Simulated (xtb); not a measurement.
# CH9BNSi− (SMILES [BH3-]N(C)[SiH3]): GFN1-xTB

What is the vertical ionisation energy of CH9BNSi− at GFN1-xTB? 

The calculation is run with xtb 6.7.1 later snapshot.

## Step 1: Starting point

CH9BNSi−: 13 atoms, total charge -1, spin state singlet. SMILES: `[BH3-]N(C)[SiH3]`. Geometry: relaxed at GFN2-xTB.

Bond lengths: B1–N2 1.568 Å, N2–C3 1.432 Å, N2–Si4 1.677 Å, B1–H5 1.214 Å, B1–H6 1.222 Å, B1–H7 1.227 Å, C3–H8 1.098 Å, C3–H9 1.102 Å, C3–H10 1.097 Å, Si4–H11 1.474 Å, Si4–H12 1.493 Å, Si4–H13 1.500 Å. Some angles: B1–N2–C3 112.6°, B1–N2–Si4 122.3°, C3–N2–Si4 121.5°, N2–B1–H5 109.4°, N2–B1–H6 108.3°, N2–B1–H7 109.0°, N2–C3–H8 112.2°, N2–C3–H9 112.0°, N2–C3–H10 109.3°, N2–Si4–H11 112.1°.

## Step 2: Energy and one-electron properties at GFN1-xTB

input.inp

```
$cube
   step=0.35
$write
   density=true
$end
```

start.xyz

```xyz
13

B      0.111840     1.336150    -0.813540
N     -0.150890     0.079530     0.087550
C      0.472560     0.184020     1.372410
Si    -0.591160    -1.406350    -0.553330
H     -0.464790     1.199400    -1.873220
H     -0.299880     2.324370    -0.224150
H      1.318370     1.444350    -1.006790
H      0.229270    -0.667090     2.022550
H      1.570140     0.245430     1.295060
H      0.138480     1.106180     1.864100
H     -1.778620    -1.306830    -1.420890
H     -0.942820    -2.307330     0.584560
H      0.387480    -2.231830    -1.334320
```

Launch:

```console
xtb --chrg -1 --gfn 1 -I input.inp -- start.xyz | tee start.out
```

Log:

```text
* xtb version 6.7.1
   ID    Z sym.   atoms
    1    5 B      1
    2    7 N      2
    3    6 C      3
    4   14 Si     4
    5    1 H      5-13

           -------------------------------------------------
          |                Calculation Setup                |
           -------------------------------------------------

          program call               : xtb --chrg -1 --gfn 1 -I input.inp -- start.xyz
          coordinate file            : start.xyz
          omp threads                :                     1

           -------------------------------------------------
          |                 G F N 1 - x T B                 |
           -------------------------------------------------

      * Hamiltonian:
        H0-scaling (s, p, d)           1.850000    2.250000    2.000000
        zeta-weighting                 0.000000
      * Dispersion:
        s8                             2.400000
        a1                             0.630000
        a2                             5.000000
        s9                             0.000000
      * Repulsion:
        kExp                           1.500000
        rExp                           1.000000
      * Coulomb:
        alpha                          2.000000
        third order                    atomic
        anisotropic                    false
      * Halogen bond correction:
        rad-scale                      1.300000
        damping                        0.440000

          ...................................................
          :                      SETUP                      :
          :.................................................:
          :  # basis functions                  40          :
          :  # atomic orbitals                  39          :
          :  # shells                           27          :
          :  # electrons                        26          :
          :  # halogen bonds                     0          :
          :  max. iterations                   250          :
          :  Hamiltonian                  GFN1-xTB          :
          :  restarted?                      false          :
          :  GBSA solvation                  false          :
          :  PC potential                    false          :
          :  electronic temp.          300.0000000     K    :
          :  accuracy                    1.0000000          :
          :  -> integral cutoff          0.2500000E+02      :
          :  -> integral neglect         0.1000000E-07      :
          :  -> SCF convergence          0.1000000E-05 Eh   :
          :  -> wf. convergence          0.2000000E-04 e    :
          :  Broyden damping             0.4000000          :
          :  net charge                         -1          :
          :  unpaired electrons                  0          :
          ...................................................

 iter      E             dE          RMSdq      gap      omega  full diag
   1    -13.7205170 -0.137205E+02  0.748E+00    4.58       0.0  T
   2    -13.7707817 -0.502647E-01  0.454E+00    5.19       1.0  T
   3    -13.7705043  0.277362E-03  0.953E-01    4.51       1.0  T
   4    -13.7741271 -0.362275E-02  0.223E-01    4.82       1.0  T
   5    -13.7743027 -0.175569E-03  0.482E-02    4.82       1.0  T
   6    -13.7743091 -0.647420E-05  0.110E-02    4.83       2.5  T
   7    -13.7743095 -0.414644E-06  0.131E-03    4.83      21.2  T
   8    -13.7743096 -0.976119E-08  0.270E-04    4.83     102.8  T
   9    -13.7743096 -0.152715E-09  0.920E-05    4.83     301.6  T
  10    -13.7743096 -0.275371E-10  0.981E-06    4.83    2826.9  T

   *** convergence criteria satisfied after 10 iterations ***

         #    Occupation            Energy/Eh            Energy/eV
      -------------------------------------------------------------
         1        2.0000           -0.5368723             -14.6090
       ...           ...                  ...                  ...
         7        2.0000           -0.3051064              -8.3024
         8        2.0000           -0.2905742              -7.9069
         9        2.0000           -0.2873958              -7.8204
        10        2.0000           -0.2379796              -6.4758
        11        2.0000           -0.2306368              -6.2759
        12        2.0000           -0.2076570              -5.6506
        13        2.0000           -0.1780219              -4.8442 (HOMO)
        14                         -0.0004244              -0.0115 (LUMO)
        15                          0.0206772               0.5627
        16                          0.0476266               1.2960
        17                          0.0515469               1.4027
        18                          0.0924779               2.5165
       ...                                ...                  ...
        39                          1.5739277              42.8288
      -------------------------------------------------------------
                  HL-Gap            0.1775974 Eh            4.8327 eV
             Fermi-level           -0.0892231 Eh           -2.4279 eV

 SCC (total)                   0 d,  0 h,  0 min,  0.007 sec
 SCC setup                      ...        0 min,  0.000 sec (  0.979%)
 Dispersion                     ...        0 min,  0.000 sec (  0.470%)
 classical contributions        ...        0 min,  0.000 sec (  0.111%)
 integral evaluation            ...        0 min,  0.002 sec ( 22.025%)
 iterations                     ...        0 min,  0.002 sec ( 32.931%)
 molecular gradient             ...        0 min,  0.003 sec ( 41.777%)
 printout                       ...        0 min,  0.000 sec (  1.574%)

         :::::::::::::::::::::::::::::::::::::::::::::::::::::
         ::                     SUMMARY                     ::
         :::::::::::::::::::::::::::::::::::::::::::::::::::::
         :: total energy             -13.641658311462 Eh    ::
         :: gradient norm              0.051714022227 Eh/a0 ::
         :: HOMO-LUMO gap              4.832672306899 eV    ::
         ::.................................................::
         :: SCC energy               -13.774309556043 Eh    ::
         :: -> electrostatic           0.123149326892 Eh    ::
         :: repulsion energy           0.136868494443 Eh    ::
         :: dispersion energy         -0.004217249862 Eh    ::
         :: halogen bond corr.         0.000000000000 Eh    ::
         :: add. restraining           0.000000000000 Eh    ::
         :: total charge              -1.000000000000 e     ::
         :::::::::::::::::::::::::::::::::::::::::::::::::::::

           -------------------------------------------------
          |                Property Printout                |
           -------------------------------------------------

    * Orbital Energies and Occupations

         #    Occupation            Energy/Eh            Energy/eV
      -------------------------------------------------------------
         1        2.0000           -0.5368723             -14.6090
         2        2.0000           -0.4505969             -12.2614
         3        2.0000           -0.4154861             -11.3060
         4        2.0000           -0.3652526              -9.9390
         5        2.0000           -0.3569968              -9.7144
         6        2.0000           -0.3316859              -9.0256
         7        2.0000           -0.3051064              -8.3024
         8        2.0000           -0.2905742              -7.9069
         9        2.0000           -0.2873958              -7.8204
        10        2.0000           -0.2379796              -6.4758
        11        2.0000           -0.2306368              -6.2759
        12        2.0000           -0.2076570              -5.6506
        13        2.0000           -0.1780219              -4.8442 (HOMO)
        14                         -0.0004244              -0.0115 (LUMO)
        15                          0.0206772               0.5627
        16                          0.0476266               1.2960
        17                          0.0515469               1.4027
        18                          0.0924779               2.5165
        19                          0.1030957               2.8054
        20                          0.1151891               3.1345
        21                          0.1157807               3.1506
        22                          0.1259376               3.4269
        23                          0.1576545               4.2900
        24                          0.1678765               4.5682
       ...                                ...                  ...
        39                          1.5739277              42.8288
      -------------------------------------------------------------
                  HL-Gap            0.1775974 Eh            4.8327 eV
             Fermi-level           -0.0892231 Eh           -2.4279 eV

  Mulliken/CM5 charges         n(s)   n(p)   n(d)
     1      0.05495 -0.23592   0.841  2.104  0.000
     2     -0.34453 -0.52252   1.450  3.894  0.000
     3      0.08895  0.01699   0.969  2.943  0.000
     4      0.13196 -0.07030   1.159  2.006  0.703
     5     -0.16403 -0.05873   1.164  0.000  0.000
     6     -0.18747 -0.08521   1.187  0.000  0.000
     7     -0.18695 -0.08577   1.187  0.000  0.000
     8     -0.01997  0.04236   1.020  0.000  0.000
     9     -0.01337  0.04798   1.013  0.000  0.000
    10     -0.01175  0.05140   1.012  0.000  0.000
    11     -0.10106 -0.01531   1.101  0.000  0.000
    12     -0.12684 -0.04447   1.127  0.000  0.000
    13     -0.11991 -0.04050   1.120  0.000  0.000

Wiberg/Mayer (AO) data.
largest (>0.10) Wiberg bond orders for each atom

 ---------------------------------------------------------------------------
     #   Z sym  total        # sym  WBO       # sym  WBO       # sym  WBO
 ---------------------------------------------------------------------------
     1   5      3.654 --     7      0.940     6      0.939     5      0.914
                             2      0.744
     2   7      3.350 --     4      1.564     3      0.971     1      0.744
     3   6      3.991 --     9      0.984    10      0.983     8      0.979
                             2      0.971
     4  14      4.613 --     2      1.564    11      0.948    12      0.941
                            13      0.937
     5   1      0.979 --     1      0.914
     6   1      0.973 --     1      0.939
     7   1      0.971 --     1      0.940
     8   1      1.016 --     3      0.979
     9   1      1.019 --     3      0.984
    10   1      1.027 --     3      0.983
    11   1      0.989 --     4      0.948
    12   1      0.982 --     4      0.941
    13   1      0.985 --     4      0.937
 ---------------------------------------------------------------------------

Topologies differ in total number of bonds
Writing topology from bond orders to xtbtopo.mol

 dipole moment from electron density (au)
     X       Y       Z
   0.3672  -0.9612   1.4890  total (Debye):    4.600

 cube_pthr     :   0.050
 cube_step     :   0.350
 cube_boundoffset     :   3.000
 non-zero P (%):  21.951   nmat:     180
 Grid Boundaries (x y z) :
   5.9671345773115387        7.3924227122840129        6.8220655733510718
  -6.3611046797724082       -7.3602217791204803       -6.5398727711615017
 Total # of points       60372
 writing density.cub
 N    (numint) : 14.998
cpu  time for cube

           -------------------------------------------------
          | TOTAL ENERGY              -13.641658311462 Eh   |
          | GRADIENT NORM               0.051714022227 Eh/α |
          | HOMO-LUMO GAP               4.832672306899 eV   |
           -------------------------------------------------

------------------------------------------------------------------------
------------------------------------------------------------------------
 total:
 * wall-time:     0 d,  0 h,  0 min,  0.897 sec
 *  cpu-time:     0 d,  0 h,  0 min,  0.897 sec
 * ratio c/w:     1.000 speedup
 SCF:
 * wall-time:     0 d,  0 h,  0 min,  0.007 sec
 *  cpu-time:     0 d,  0 h,  0 min,  0.007 sec
 * ratio c/w:     1.000 speedup
```

Standard error:

```text
normal termination of xtb
```

It took 0.91 s on 1 thread of Arm Neoverse V2, shared host.

Atomic charges (e):

```csv
atom,Mulliken
B1,+0.055
N2,-0.345
C3,+0.089
Si4,+0.132
H5,-0.164
H6,-0.187
H7,-0.187
H8,-0.020
H9,-0.013
H10,-0.012
H11,-0.101
H12,-0.127
H13,-0.120
```

[end of part 1 of 2]
